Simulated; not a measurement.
# MnPb3: magnetic states

The task, for MnPb3: find which magnetic order is lowest.

Computed with an electronic-structure code (DFT PBE, scalar-relativistic, plane waves, PAW for the base; runs at other levels say so in their headings and inputs, unless a step's input says otherwise).

## Step 1: Starting point

It takes space group Pm-3m (No. 221, cubic). The conventional cell has a = 4.806 Å, b = 4.806 Å, c = 4.806 Å, α = 90.00°, β = 90.00°, γ = 90.00°. Pb (site symmetry 4/mmm) has 8 Pb at 3.40 Å and 4 Mn at 3.40 Å as nearest neighbours. Mn (site symmetry m-3m) is surrounded by 12 Pb at 3.40 Å.

Structure file:

```cif
data_structure
_symmetry_space_group_name_H-M 'Pm-3m'
_symmetry_Int_Tables_number 221
_cell_length_a 4.8062
_cell_length_b 4.8062
_cell_length_c 4.8062
_cell_angle_alpha 90.000
_cell_angle_beta 90.000
_cell_angle_gamma 90.000
_cell_volume 111.02
loop_
_atom_site_label
_atom_site_type_symbol
_atom_site_symmetry_multiplicity
_atom_site_Wyckoff_symbol
_atom_site_fract_x
_atom_site_fract_y
_atom_site_fract_z
_atom_site_occupancy
Pb1 Pb 3 c 0.00000 0.50000 0.50000 1
Mn1 Mn 1 a 0.00000 0.00000 0.00000 1
```


This is a hypothetical structure, made by putting the elements on a prototype's sites.

## Step 2: Magnetic start with r2SCAN: no spin polarisation

Contents of input.yaml:

```yaml
crystal:
  lattice:
    - [4.8061521418, 0.0, 0.0]
    - [0.0, 4.8061521418, 0.0]
    - [0.0, 0.0, 4.8061521418]
  atoms:
    - { symbol: Pb, position: [0.0, 0.5, 0.5] }
    - { symbol: Pb, position: [0.5, 0.0, 0.5] }
    - { symbol: Pb, position: [0.5, 0.5, 0.0] }
    - { symbol: Mn, position: [0.0, 0.0, 0.0] }
basis:
  ecutwfc: 500
kpoints:
  mp_grid: { grid: [10, 10, 10] }
hamiltonian:
  xc: r2scan
scf:
  occupations: { method: gaussian, width: 0.1 }
  lower_state_search: "off"
output:
  forces: true
  stress: true
  eigenvalues: true
```

Launch:

```bash
dft run input.yaml --threads 1 --pin off --max-ram 2560MiB --backend cpu --events-out ev --progress --plain --runs-dir out
```

Log, shortened:

```text
Warning: RAYON_NUM_THREADS=1 ignored (pool sized by the plan → 1); use --threads N
[...]
Pseudopotentials: kind: paw
Pseudopotential: Pb, paw, valence charge 14, recommended cutoff 500 eV (meta_gga), Pb.paw
Pseudopotential: Mn, paw, valence charge 15, recommended cutoff 500 eV (meta_gga), Mn.paw
Functional definition: r2SCAN
[...]
Crystal: 4 atoms, lattice volume = 111.018 Å³
Basis set: ecut = 500 eV, 2801 PW (Γ), exchange–correlation on 144×144×144 points (64 copies of the dense FFT grid, shifted against one another)
Bands: 35, of which v1, the nominal top of the filled ones, is band 29 counted from 1 (28 counted from 0)
Symmetry: 48 space group operations
Space group: Pm-3m (ITA 221), of the structure as read, at distance tolerance 4.8e-5 Å
k-points: 56 of 1000
[...]
SCF iter   1: F=-39661.767216 eV  HF=-39661.880251 eV  |F-HF|=1.13e-1  |Δ(HF+E_count)|=         —  Δρ=1.68e-2  dr2=2.28e-1  dr2_τ=2.44e-2  ethr=1.77e-3  ⟨swp⟩=8.1  Hψ=8989  notcnv=0
[...]
SCF iter  13: F=-39662.056489 eV  HF=-39662.056489 eV  |F-HF|=2.30e-8  |Δ(HF+E_count)|=   2.50e-7  Δρ=7.01e-6  dr2=5.28e-8  dr2_τ=1.22e-9  ethr=1.75e-10  ⟨swp⟩=9.4  Hψ=8544  notcnv=0
[...]
SCF converged after 13 iterations
Free energy (F): -39662.056489 eV
[...]
E sigma→0 (E₀):  -39662.035835 eV
Entropy (-TS):   -0.041308 eV (-10.327 meV/atom)
Fermi energy:    10.590687 eV
[...]
--- Forces (eV/Å), atoms counted from 1 ---
  atom   1  Pb     0.00000000    -0.00000000     0.00000000
  atom   2  Pb    -0.00000000    -0.00000000     0.00000000
  atom   3  Pb     0.00000000    -0.00000000    -0.00000000
  atom   4  Mn    -0.00000000    -0.00000000    -0.00000000
[...]
--- Stress (GPa, compression-positive) ---
       -5.292365       0.000000       0.000000
       -0.000000      -5.292365       0.000000
        0.000000       0.000000      -5.292365
  P = ⅓ Tr σ = -5.2924 GPa (-52.924 kbar)
--- Band table (eV; the first three rows and the last of 56) ---
[...]
```

It took 39 s on 1 thread of Arm Neoverse V1, shared host; peak memory 0.68 GiB.

Read-out: -9915.5090 eV/atom at zero smearing, pressure -5.29 GPa and no gap on the mesh.

## Step 3: Magnetic start with r2SCAN: ferromagnetic

Edit input.yaml of step 2 so:

```diff
@@ -9,3 +9,3 @@
     - { symbol: Pb, position: [0.5, 0.5, 0.0] }
-    - { symbol: Mn, position: [0.0, 0.0, 0.0] }
+    - { symbol: Mn, position: [0.0, 0.0, 0.0], spin: 4.0 }
 basis:
@@ -23 +23,4 @@
   eigenvalues: true
+  populations: true
+magnetization:
+  spin_polarized: true
```

Launch:

```bash
dft run input.yaml --threads 1 --pin off --max-ram 2560MiB --backend cpu --events-out ev --progress --plain --runs-dir out
```

Log:

```text
Warning: RAYON_NUM_THREADS=1 ignored (pool sized by the plan → 1); use --threads N
Engine: dft, aarch64-unknown-linux-gnu
[... 4 set-up lines as earlier in the session ...]
  parameter k0 = 0.174
  parameter k1 = 0.065
  parameter a1 = 4.9479
  exchange = r2scan_x(k0 = k0, k1 = k1, a1 = a1)
  correlation = r2scan_c
Crystal: 4 atoms, lattice volume = 111.018 Å³
Basis set: ecut = 500 eV, 2801 PW (Γ), exchange–correlation on 144×144×144 points (64 copies of the dense FFT grid, shifted against one another)
Bands: 37, of which v1, the nominal top of the filled ones, is band 29 counted from 1 (28 counted from 0)
[... 2 set-up lines as earlier in the session ...]
Magnetic group: BNS 221.92 (UNI 1594), of the structure as read, at distance tolerance 4.8e-5 Å
k-points: 56 of 1000
Non-local potential: Pb, projectors of the file, l = 0: 2, l = 1: 2, l = 2: 2, l = 3: 2
Non-local potential: Mn, projectors of the file, l = 0: 3, l = 1: 2, l = 2: 3, l = 3: 1
PAW form: soft (Blöchl's): semilocal exchange-correlation on the pseudo side does not see the compensation charge
PAW frozen core: Pb, regenerated for the run's functional (the file was generated under x = pbe(κ = 0.804, μ = 0.2195149727645171), c = pbe(β = 0.06672455060314922))
PAW frozen core: Mn, regenerated for the run's functional (the file was generated under x = pbe(κ = 0.804, μ = 0.2195149727645171), c = pbe(β = 0.06672455060314922))
PAW one-centre angular grid: Pb, 590 points (default); XC on 160 Gauss nodes
PAW one-centre angular grid: Mn, 590 points (default); XC on 160 Gauss nodes
Initial density: superposition of atomic densities (chi_scale 0.1, normalization cell, long waves kept (reshape's long-wave potential 0.00 eV rms))
Starting moments: Σ|m| = 4 μB on 1 of 4 sites
Initial wavefunctions: pseudopotential atomic-orbital guess
Functional: x = r2scan, c = r2scan; τ floored in thin density (d = 2e-4 eV/Å³)
SCF iter   1: F=-39549.770232 eV  HF=-39671.891498 eV  |F-HF|=1.22e2  |Δ(HF+E_count)|=         —  Δρ=2.38e-1 (↑5.90e-2 ↓2.38e-1)  dr2=1.34e2  dr2_τ=4.54e-1  dr2_m=8.60e0  M=0.688 μB ∫|m|=1.271 μB  β_m=0.30  ethr=3.10e-3  ⟨swp⟩=8.4  Hψ=19291  notcnv=0  defer=5
preconditioner: auto → Kerker (q_TF=auto, 2.441 Å⁻¹)  [metal: Δε(μ)=0.004 eV  Ē_g=14.431 eV  σ=0.100 eV  W_gap=0.02  n_scr=26 (ndim 8)  ℏωp=24.7 eV  f_vac=0.000  D(μ)=3.52/eV (n_scr^D=26)]
spin=Collinear: Kerker preconditioning applied to the charge; magnetization (m = ρ↑ − ρ↓) channel mixes plain (no charge-response kernel on spin).
SCF iter   2: F=-39647.940223 eV  HF=-39668.441548 eV  |F-HF|=2.05e1  |Δ(HF+E_count)|=    3.45e0  Δρ=8.83e-2 (↑8.83e-2 ↓6.51e-2)  dr2=2.17e1  dr2_τ=2.94e-1  dr2_m=2.12e-1  M=4.188 μB ∫|m|=4.451 μB  β_m=0.30  ethr=3.10e-3  ⟨swp⟩=4.4  Hψ=11019  notcnv=0  defer=289  κ⁻¹=1.0e0(r=1)
SCF iter   3: F=-39664.008725 eV  HF=-39665.697104 eV  |F-HF|=1.69e0  |Δ(HF+E_count)|=    2.74e0  Δρ=4.49e-2 (↑1.32e-2 ↓4.49e-2)  dr2=2.28e0  dr2_τ=7.97e-2  dr2_m=3.97e-1  M=4.457 μB ∫|m|=4.839 μB  β_m=1.20  ethr=3.10e-3  ⟨swp⟩=3.4  Hψ=9855  notcnv=0  defer=272
Mixer restart at iter 3: flushing history
spin-set hold released at iteration 3 (the charge has settled, or the pull on large starting moments outlasts its swing): the magnetisation degrees of freedom join the quasi-Newton model from the next iteration; the mixer history was flushed
SCF iter   4: F=-39665.559646 eV  HF=-39665.438750 eV  |F-HF|=1.21e-1  |Δ(HF+E_count)|=   2.58e-1  Δρ=1.03e-2 (↑7.70e-3 ↓1.03e-2)  dr2=2.98e-1  dr2_τ=9.78e-3  dr2_m=2.48e-3  M=4.518 μB ∫|m|=5.061 μB  β_m=1.20  ethr=3.10e-3  ⟨swp⟩=2.7  Hψ=9500  notcnv=0  defer=257  κ⁻¹=1.0e0(r=1)
SCF iter   5: F=-39665.700807 eV  HF=-39665.607447 eV  |F-HF|=9.34e-2  |Δ(HF+E_count)|=   1.69e-1  Δρ=3.71e-3 (↑3.23e-3 ↓3.71e-3)  dr2=8.02e-2  dr2_τ=2.22e-4  dr2_m=1.94e-3  M=4.462 μB ∫|m|=5.060 μB  β_m=1.20  ethr=5.22e-4  ⟨swp⟩=2.2  Hψ=8741  notcnv=0  defer=253  κ⁻¹=3.0e-2(r=2)
SCF iter   6: F=-39665.728845 eV  HF=-39665.665165 eV  |F-HF|=6.37e-2  |Δ(HF+E_count)|=   5.77e-2  Δρ=2.97e-3 (↑2.51e-3 ↓2.97e-3)  dr2=4.66e-2  dr2_τ=8.87e-5  dr2_m=6.66e-4  M=4.485 μB ∫|m|=5.068 μB  β_m=1.20  ethr=1.41e-4  ⟨swp⟩=1.6  Hψ=5154  notcnv=0  defer=253  κ⁻¹=4.7e-3(r=3)
SCF iter   7: F=-39665.751573 eV  HF=-39665.748708 eV  |F-HF|=2.87e-3  |Δ(HF+E_count)|=   8.35e-2  Δρ=1.46e-3 (↑1.37e-3 ↓1.46e-3)  dr2=1.05e-2  dr2_τ=4.03e-5  dr2_m=4.75e-5  M=4.566 μB ∫|m|=5.115 μB  β_m=1.20  ethr=8.18e-5  ⟨swp⟩=2.4  Hψ=8366  notcnv=0  defer=255  κ⁻¹=3.1e-4(r=4)
SCF iter   8: F=-39665.753941 eV  HF=-39665.752423 eV  |F-HF|=1.52e-3  |Δ(HF+E_count)|=   3.72e-3  Δρ=1.00e-3 (↑1.00e-3 ↓1.00e-3)  dr2=4.09e-3  dr2_τ=5.49e-5  dr2_m=1.30e-5  M=4.573 μB ∫|m|=5.126 μB  β_m=1.20  ethr=1.84e-5  ⟨swp⟩=2.0  Hψ=7110  notcnv=0  defer=252  κ⁻¹=2.0e-4(r=5)
SCF iter   9: F=-39665.754791 eV  HF=-39665.754238 eV  |F-HF|=5.53e-4  |Δ(HF+E_count)|=   1.81e-3  Δρ=6.31e-4 (↑4.43e-4 ↓6.31e-4)  dr2=9.11e-4  dr2_τ=1.21e-5  dr2_m=3.33e-5  M=4.572 μB ∫|m|=5.127 μB  β_m=1.20  ethr=7.17e-6  ⟨swp⟩=2.0  Hψ=7971  notcnv=0  defer=252  κ⁻¹=8.3e-5(r=6)
SCF iter  10: F=-39665.755039 eV  HF=-39665.754402 eV  |F-HF|=6.38e-4  |Δ(HF+E_count)|=   1.64e-4  Δρ=3.33e-4 (↑2.63e-4 ↓3.33e-4)  dr2=3.41e-4  dr2_τ=1.95e-6  dr2_m=3.07e-6  M=4.571 μB ∫|m|=5.123 μB  β_m=1.20  ethr=1.60e-6  ⟨swp⟩=2.0  Hψ=6886  notcnv=0  defer=252  κ⁻¹=1.2e-5(r=7)
SCF iter  11: F=-39665.755153 eV  HF=-39665.755024 eV  |F-HF|=1.29e-4  |Δ(HF+E_count)|=   6.22e-4  Δρ=1.16e-4 (↑1.04e-4 ↓1.16e-4)  dr2=5.41e-5  dr2_τ=6.55e-7  dr2_m=5.05e-7  M=4.571 μB ∫|m|=5.121 μB  β_m=1.20  ethr=5.98e-7  ⟨swp⟩=2.0  Hψ=7538  notcnv=0  defer=252  κ⁻¹=4.6e-6(r=8)
SCF iter  12: F=-39665.755169 eV  HF=-39665.755137 eV  |F-HF|=3.18e-5  |Δ(HF+E_count)|=   1.13e-4  Δρ=8.42e-5 (↑8.42e-5 ↓8.15e-5)  dr2=2.50e-5  dr2_τ=2.46e-7  dr2_m=4.23e-8  M=4.569 μB ∫|m|=5.121 μB  β_m=1.20  ethr=9.50e-8  ⟨swp⟩=2.0  Hψ=7267  notcnv=0  defer=252  κ⁻¹=1.6e-5(r=8)
SCF iter  13: F=-39665.755173 eV  HF=-39665.755146 eV  |F-HF|=2.69e-5  |Δ(HF+E_count)|=   8.94e-6  Δρ=6.55e-5 (↑4.85e-5 ↓6.55e-5)  dr2=1.06e-5  dr2_τ=1.20e-7  dr2_m=2.08e-7  M=4.569 μB ∫|m|=5.121 μB  β_m=1.20  ethr=4.38e-8  ⟨swp⟩=2.0  Hψ=5759  notcnv=0  defer=252  κ⁻¹=4.1e-5(r=8)
SCF iter  14: F=-39665.755176 eV  HF=-39665.755174 eV  |F-HF|=1.92e-6  |Δ(HF+E_count)|=   2.84e-5  Δρ=2.16e-5 (↑2.16e-5 ↓1.87e-5)  dr2=1.36e-6  dr2_τ=3.19e-8  dr2_m=1.33e-8  M=4.570 μB ∫|m|=5.122 μB  β_m=1.20  ethr=1.86e-8  ⟨swp⟩=2.0  Hψ=7097  notcnv=0  defer=252  κ⁻¹=1.1e-5(r=8)
SCF iter  15: F=-39665.755177 eV  HF=-39665.755176 eV  |F-HF|=1.06e-6  |Δ(HF+E_count)|=   1.39e-6  Δρ=1.25e-5 (↑1.25e-5 ↓1.19e-5)  dr2=3.04e-7  dr2_τ=7.72e-9  dr2_m=1.71e-9  M=4.570 μB ∫|m|=5.122 μB  β_m=1.20  ethr=2.39e-9  ⟨swp⟩=2.0  Hψ=7096  notcnv=0  defer=252  κ⁻¹=1.3e-5(r=8)
SCF iter  16: F=-39665.755177 eV  HF=-39665.755177 eV  |F-HF|=3.03e-7  |Δ(HF+E_count)|=   1.10e-6  Δρ=9.08e-6 (↑7.73e-6 ↓9.08e-6)  dr2=2.59e-7  dr2_τ=1.78e-9  dr2_m=2.12e-9  M=4.570 μB ∫|m|=5.121 μB  β_m=1.20  ethr=1.75e-10  ⟨swp⟩=12.4  Hψ=21588  notcnv=0  κ⁻¹=3.2e-6(r=8)
SCF iter  17: F=-39665.755177 eV  HF=-39665.755177 eV  |F-HF|=7.06e-8  |Δ(HF+E_count)|=   3.10e-7  Δρ=5.02e-6 (↑5.02e-6 ↓4.60e-6)  dr2=7.84e-8  dr2_τ=5.57e-10  dr2_m=5.48e-10  M=4.570 μB ∫|m|=5.121 μB  β_m=1.20  ethr=1.75e-10  ⟨swp⟩=2.7  Hψ=15510  notcnv=0  κ⁻¹=7.9e-6(r=8)
SCF iter  18: F=-39665.755177 eV  HF=-39665.755177 eV  |F-HF|=1.21e-9  |Δ(HF+E_count)|=   8.50e-8  Δρ=3.58e-6 (↑3.14e-6 ↓3.58e-6)  dr2=4.01e-8  dr2_τ=3.78e-10  dr2_m=2.12e-10  M=4.570 μB ∫|m|=5.121 μB  β_m=1.20  ethr=1.38e-10  ⟨swp⟩=3.7  Hψ=11382  notcnv=0  κ⁻¹=6.8e-6(r=8)
SCF iter  19: F=-39665.755177 eV  HF=-39665.755177 eV  |F-HF|=1.26e-8  |Δ(HF+E_count)|=   1.72e-9  Δρ=8.12e-7 (↑8.12e-7 ↓8.04e-7)  dr2=1.82e-9  dr2_τ=1.22e-11  dr2_m=1.14e-11  M=4.570 μB ∫|m|=5.121 μB  ethr=7.04e-11  ⟨swp⟩=4.1  Hψ=12518  notcnv=0
SCF 1 converged in 19 iterations: F = -39665.755177 eV  dr2 = 1.82e-9
this state was not tested for a lower state beside it, because the mixer in use, unlike msr1, does not test its closes by its own steps (another_mixer; see scf.mixing.algorithm and scf.lower_state_search)
SCF converged after 19 iterations
Magnetization: 4.5702 μB (30.7851 up, 26.2149 down)
Absolute magnetization: 5.1202 μB (∫|ρ↑−ρ↓|, with the PAW one-centre terms)
Spin contamination: 0.3498 ħ² per cell (⟨S²⟩ above its minimum at these occupations)
Per-site moments (μB) at R_I (Å): [(-0.046931745310468655, 1.4018658929884247), (-0.0469317453104688, 1.4018658929884247), (-0.04693174531046797, 1.4018658929884247), (4.695531459918135, 1.4018658929884247)]
Free energy (F): -39665.755177 eV
Harris-Foulkes:  -39665.755177 eV  (|F-HF|=1.26e-8)
Internal energy: -39665.743446 eV  (E = F + TS)
E sigma→0 (E₀):  -39665.749311 eV
Entropy (-TS):   -0.011732 eV (-2.933 meV/atom)
Fermi energy:    11.003530 eV
--- Per-component energies (eV) ---
  E_band       = -465.163048
  E_kinetic    = 1163.774093
  E_local      = -5385.617544  (includes V_loc(G=0)·N_el)
  E_nonlocal   = 1306.368196
  E_hartree    = 2179.806651
  E_xc         = -729.190779
  E_vxc        = -590.577349  (∫ρ·V_xc dr)
  E_paw        = -32622.170780  (= ΣΔE_a)
  E_vpaw       = -1362.101730  (= ΣTr[D̂ρ^β])
  E_aug_tail   = 0.000051  (compensation charges beyond the density's cutoff)
  E_vtau       = 43.377383  (kinetic-family band-sum trace: ∫τ·v_τ [+ j·A + Jᵃ·Aᵃ] dr)
  E_ewald      = -5581.326798
  E_core_change = 2.613464  (= ΣΔE_core)
  E_smearing   = -0.011732  (= −TS)
  E_closure    = 0.000000  (closes the sum)
  Σ components = -39665.755177   (vs F -39665.755177, Δ=0.00e0)
--- Forces (eV/Å), atoms counted from 1 ---
  atom   1  Pb     0.00000000    -0.00000000     0.00000000
  atom   2  Pb    -0.00000000    -0.00000000     0.00000000
  atom   3  Pb    -0.00000000    -0.00000000     0.00000000
  atom   4  Mn    -0.00000000     0.00000000     0.00000000
  max |Σ_I F_I| component: 7.45e-29 eV/Å
--- Stress (GPa, compression-positive) ---
       -0.536400      -0.000000       0.000000
       -0.000000      -0.536400       0.000000
        0.000000      -0.000000      -0.536400
  P = ⅓ Tr σ = -0.5364 GPa (-5.364 kbar)
--- Band table (eV; the first three rows and the last of 112) ---
  k-point 0 ↑: bands = ["-75.2569", "-42.7361", "-42.7361", "-42.7361", "-6.9238", "-6.9238", "-6.9238", "-6.9138", "-6.7217", "-6.7217", "-6.5793", "-6.5793", "-6.5793", "-6.5337", "-6.5337", "-6.3921", "-6.3681", "-6.3681", "-6.3681", "-1.0534", "4.1957", "4.1957", "6.7756", "6.7756", "6.7756", "6.9622", "6.9622", "7.8841", "7.8841", "7.8841", "10.3039", "13.6595", "13.6595", "13.6595", "14.7106", "14.7106", "14.7106"]
  k-point 1 ↑: bands = ["-75.2569", "-42.7361", "-42.7361", "-42.7361", "-6.9218", "-6.9119", "-6.9119", "-6.9051", "-6.7202", "-6.7141", "-6.5812", "-6.5797", "-6.5797", "-6.5408", "-6.5335", "-6.3985", "-6.3826", "-6.3826", "-6.3681", "-0.9865", "3.9019", "4.2228", "6.7363", "6.7363", "6.7754", "6.8785", "6.9272", "8.0072", "8.0072", "8.1099", "10.6150", "13.4238", "13.5057", "13.5057", "14.3321", "14.6049", "14.6049"]
  k-point 2 ↑: bands = ["-75.2569", "-42.7362", "-42.7361", "-42.7361", "-6.9167", "-6.8804", "-6.8770", "-6.8770", "-6.7161", "-6.6923", "-6.5865", "-6.5812", "-6.5812", "-6.5614", "-6.5330", "-6.4239", "-6.4239", "-6.4171", "-6.3681", "-0.7876", "3.2096", "4.2979", "6.6545", "6.6545", "6.7749", "6.8017", "6.8296", "8.3395", "8.3395", "8.4557", "11.4922", "12.9086", "12.9086", "12.9409", "13.6013", "14.6731", "14.6731"]
  k-point 55 ↓: bands = ["-69.1936", "-36.6869", "-36.6869", "-36.6869", "-6.8136", "-6.8136", "-6.8136", "-6.7755", "-6.7575", "-6.7575", "-6.7575", "-6.5759", "-6.5759", "-6.5759", "-6.5303", "-6.5303", "-6.3952", "-6.3952", "-6.3952", "2.4141", "2.4141", "2.4141", "6.2550", "7.0819", "7.0819", "7.0819", "10.7862", "12.3766", "12.3766", "12.4233", "12.4233", "12.4233", "17.4571", "17.4571", "17.6769", "17.6769", "17.6769"]
--- Löwdin populations: 4 sites ---
  site symbol       q [e]    m [muB]
     0     Pb     14.2545    -0.0789
     1     Pb     14.2545    -0.0789
     2     Pb     14.2545    -0.0789
     3     Mn     14.0066     4.7672
  spilling = 0.004033 (of n_electrons = 57.000000)
```

Run time: 2.2 min. Hardware: 1 thread of Arm Neoverse V1, shared host; peak memory 0.82 GiB.

Read-out: -9916.4373 eV/atom at zero smearing, pressure -0.54 GPa and no gap on the mesh. Site moments in spheres: Mn +4.70 μB; cell moment 4.57 μB. The log warns that the state wasn't tested for a lower one.

(Part 1 of 2 ends here.)
